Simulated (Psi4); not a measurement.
# MP3/def2-SVP (core potential) run of C2HClFIn (SMILES C#[C][In]([F])[Cl])

Aim: the energy change on altering one bond length of C2HClFIn at MP3/def2-SVP (core potential), from 2 runs. 

Program for the calculation: Psi4 1.11.

4 further runs of the same task are left out: 1 that didn't finish, 3 set aside as unsound or not needed. Runs told in other sessions of the task aren't counted.

## 1. The molecule

C2HClFIn: 6 atoms, total charge 0, spin state singlet. As SMILES, `C#[C][In]([F])[Cl]`. The shape is that of a PBE0-D4/def2-TZVP optimisation.

Bond lengths: C1–C2 1.206 Å, C2–In3 2.048 Å, In3–F4 1.933 Å, In3–Cl5 2.293 Å, C1–H6 1.067 Å. Angles: C1–C2–In3 179.4°, C2–In3–F4 120.7°, C2–In3–Cl5 127.6°, F4–In3–Cl5 111.7°, C2–C1–H6 179.8°.

## 2. The energy at MP3/def2-SVP (core potential)

Contents of run.py:

```python
import psi4

psi4.set_memory('2200 MB')
psi4.set_num_threads(1)
psi4.set_output_file('c2hclfin.out', False)

geom = psi4.geometry("""
0 1
C      1.088300     0.340300     1.700800
C      0.438900     0.120100     0.708700
In    -0.655800    -0.235700    -0.984700
F     -1.773600    -1.806600    -1.123700
Cl    -0.759200     1.049500    -2.880900
H      1.661500     0.532400     2.579900
units angstrom
symmetry c1
""")

psi4.set_options({
    'basis': 'def2-SVP',
    'reference': 'rhf',
    'puream': True,
    'e_convergence': 1e-09,
    'd_convergence': 1e-08,
    'scf_type': 'pk',
    'num_frozen_docc': 12,
    'mp_type': 'conv',
})

e_tot = psi4.energy("mp3")
print('E =', round(e_tot, 9))
```

Command:

```sh
$ python run.py
```

c2hclfin.out:

```text
[...]
    !!!  WARNING: ECP capability is in beta. Please check occupations closely.  !!!
[...]
  Running in c1 symmetry.
[...]
  Nuclear repulsion =  274.588230394353843
[...]
  Multiplicity = 1
[...]
  Nalpha       = 30
  Nbeta        = 30
[...]
    Number of basis functions: 91
[...]
   @RHF iter   1:  -824.06321862240941   -2.14624e+00   5.71973e-03 DIIS/ADIIS
[...]
   @RHF iter  13:  -824.19385661999206   -5.57066e-12   6.88299e-09 DIIS
[...]
    Orbital Energies [Eh]
    ---------------------
    Doubly Occupied:
       1A   -104.785943     2A    -26.215500     3A    -11.273298
       4A    -11.253912     5A    -10.548319     6A     -8.022799
       7A     -8.020432     8A     -8.020259     9A     -5.450146
      10A     -3.712538    11A     -3.706489    12A     -3.704204
      13A     -1.467760    14A     -1.126166    15A     -1.104380
      16A     -1.097250    17A     -1.095093    18A     -1.090439
      19A     -1.038977    20A     -1.028438    21A     -0.752516
      22A     -0.639275    23A     -0.587978    24A     -0.580196
      25A     -0.562437    26A     -0.499841    27A     -0.466372
      28A     -0.460724    29A     -0.431441    30A     -0.429636
[...]
  @RHF Final Energy:  -824.19385661999206
   => Energetics <=
    Nuclear Repulsion Energy =            274.5882303943538432
    One-Electron Energy =               -1759.2186597880984209
    Two-Electron Energy =                 660.4365727737525731
    Total Energy =                       -824.1938566199920615
[...]
 Multipole Moments:
 ------------------------------------------------------------------------------------
     Multipole            Electronic (a.u.)      Nuclear  (a.u.)        Total (a.u.)
 ------------------------------------------------------------------------------------
 L = 1.  Multiply by 2.5417464519 to convert [e a0] to [Debye]
 Dipole X            :         -6.6091555            7.4796576            0.8705021
 Dipole Y            :        -10.2296487           10.7658489            0.5362002
 Dipole Z            :          0.4160462            0.5966822            1.0127284
 Magnitude           :                                                    1.4390634
[...]
	SCS-MP2 Total Energy (a.u.)        :  -824.81437986268338
	SOS-MP2 Total Energy (a.u.)        :  -824.80331109852261
[...]
	SOS-PI-MP2 Total Energy (a.u.)     :  -824.85019221225571
[...]
	MP2 Total Energy (a.u.)            :  -824.83651739100492
[...]
	SCS-MP3 Total Energy (a.u.)        :  -824.81798785030412
[...]
	MP3 Total Energy (a.u.)            :  -824.85094934148776
[...]
```

The script printed:

```text
E = -824.850949341
```

Run time: 5.7 s. Hardware: 1 thread of Intel Xeon 6975P-C (Granite Rapids), shared host; peak memory 0.57 GiB.

## 3. The distorted shape, same level

Contents of c2hclfin.py:

```python
import psi4

psi4.set_memory(2200000000)
psi4.set_num_threads(1)
psi4.set_output_file('c2hclfin.out', False)

geom = psi4.geometry("""
0 1
C      1.119318    -0.045235     2.269623
C      0.469918    -0.265435     1.277523
In    -0.624782    -0.621235    -0.415877
F     -1.742582    -2.192135    -0.554877
Cl    -0.759200     1.049500    -2.880900
H      1.692518     0.146865     3.148723
units angstrom
symmetry c1
no_reorient
no_com
""")

options = {'basis': 'def2-SVP', 'puream': True, 'e_convergence': 1e-09, 'd_convergence': 1e-08, 'scf_type': 'pk', 'num_frozen_docc': 12, 'mp_type': 'conv'}
psi4.set_options(options)

energy_value, wavefunction = psi4.energy('mp3', return_wfn=True)
print('E =', round(energy_value, 9))
```

Command:

```sh
$ python c2hclfin.py
```

c2hclfin.out:

```text
[...]
    !!!  WARNING: ECP capability is in beta. Please check occupations closely.  !!!
[...]
  Running in c1 symmetry.
[...]
  Nuclear repulsion =  248.938446878480789
[...]
  Multiplicity = 1
[...]
  Nalpha       = 30
  Nbeta        = 30
[...]
    Number of basis functions: 91
[...]
   @RHF iter   1:  -823.96806359943287   -2.27668e+00   6.04881e-03 DIIS/ADIIS
[...]
   @RHF iter  14:  -824.13591729448854   -6.59384e-12   7.47844e-09 DIIS
[...]
    Orbital Energies [Eh]
    ---------------------
    Doubly Occupied:
       1A   -104.737235     2A    -26.244487     3A    -11.295804
       4A    -11.276727     5A    -10.494331     6A     -7.968695
       7A     -7.966698     8A     -7.966652     9A     -5.487431
      10A     -3.749869    11A     -3.742514    12A     -3.741439
      13A     -1.493926    14A     -1.140004    15A     -1.131849
      16A     -1.131035    17A     -1.129613    18A     -1.121577
      19A     -1.049242    20A     -0.987763    21A     -0.771030
      22A     -0.656864    23A     -0.608665    24A     -0.605692
      25A     -0.582142    26A     -0.452936    27A     -0.452104
      28A     -0.411154    29A     -0.403484    30A     -0.402687
[...]
  @RHF Final Energy:  -824.13591729448854
   => Energetics <=
    Nuclear Repulsion Energy =            248.9384468784807893
    One-Electron Energy =               -1707.7414275502771943
    Two-Electron Energy =                 634.6670633773078407
    Total Energy =                       -824.1359172944885358
[...]
 Multipole Moments:
 ------------------------------------------------------------------------------------
     Multipole            Electronic (a.u.)      Nuclear  (a.u.)        Total (a.u.)
 ------------------------------------------------------------------------------------
 L = 1.  Multiply by 2.5417464519 to convert [e a0] to [Debye]
 Dipole X            :         58.5964667          -57.6028699            0.9935969
 Dipole Y            :         31.3636228          -31.4654612           -0.1018384
 Dipole Z            :         74.4175249          -72.3217293            2.0957955
 Magnitude           :                                                    2.3216297
[...]
	SCS-MP2 Total Energy (a.u.)        :  -824.75840195660658
	SOS-MP2 Total Energy (a.u.)        :  -824.74817230821156
[...]
	SOS-PI-MP2 Total Energy (a.u.)     :  -824.79526884772872
[...]
	MP2 Total Energy (a.u.)            :  -824.77886125339683
[...]
	SCS-MP3 Total Energy (a.u.)        :  -824.76188359259345
[...]
	MP3 Total Energy (a.u.)            :  -824.79278779734432
[...]
```

Standard output:

```text
E = -824.792787797
```

Wall time 6 s (1 thread of Intel Xeon 6975P-C (Granite Rapids), shared host); peak memory 0.57 GiB.

## 4. What came out

Level: MP3/def2-SVP (core potential), 12 core orbitals frozen.

| quantity | value |
| --- | --- |
| first shape: total energy | -824.85095 Eh |
| first shape: HOMO energy (Hartree–Fock orbitals) | -11.69 eV |
| first shape: LUMO energy (Hartree–Fock orbitals) | 0.90 eV |
| first shape: HOMO–LUMO gap (Hartree–Fock orbitals) | 12.60 eV |
| first shape: correlation energy (12 core orbitals frozen) | -657.1 mEh |
| distorted shape: total energy | -824.79279 Eh |
| distorted shape: HOMO energy (Hartree–Fock orbitals) | -10.96 eV |
| distorted shape: LUMO energy (Hartree–Fock orbitals) | -0.37 eV |
| distorted shape: HOMO–LUMO gap (Hartree–Fock orbitals) | 10.59 eV |
| distorted shape: correlation energy (12 core orbitals frozen) | -656.9 mEh |
| energy change with the In3–Cl5 bond stretched from 2.293 to 2.981 Å | 1.583 eV |

**Reading.** With the In3–Cl5 bond stretched from 2.293 to 2.981 Å the energy rises by 1.58 eV (36 kcal/mol). The first shape isn't relaxed at this level, so the change isn't measured from a minimum.
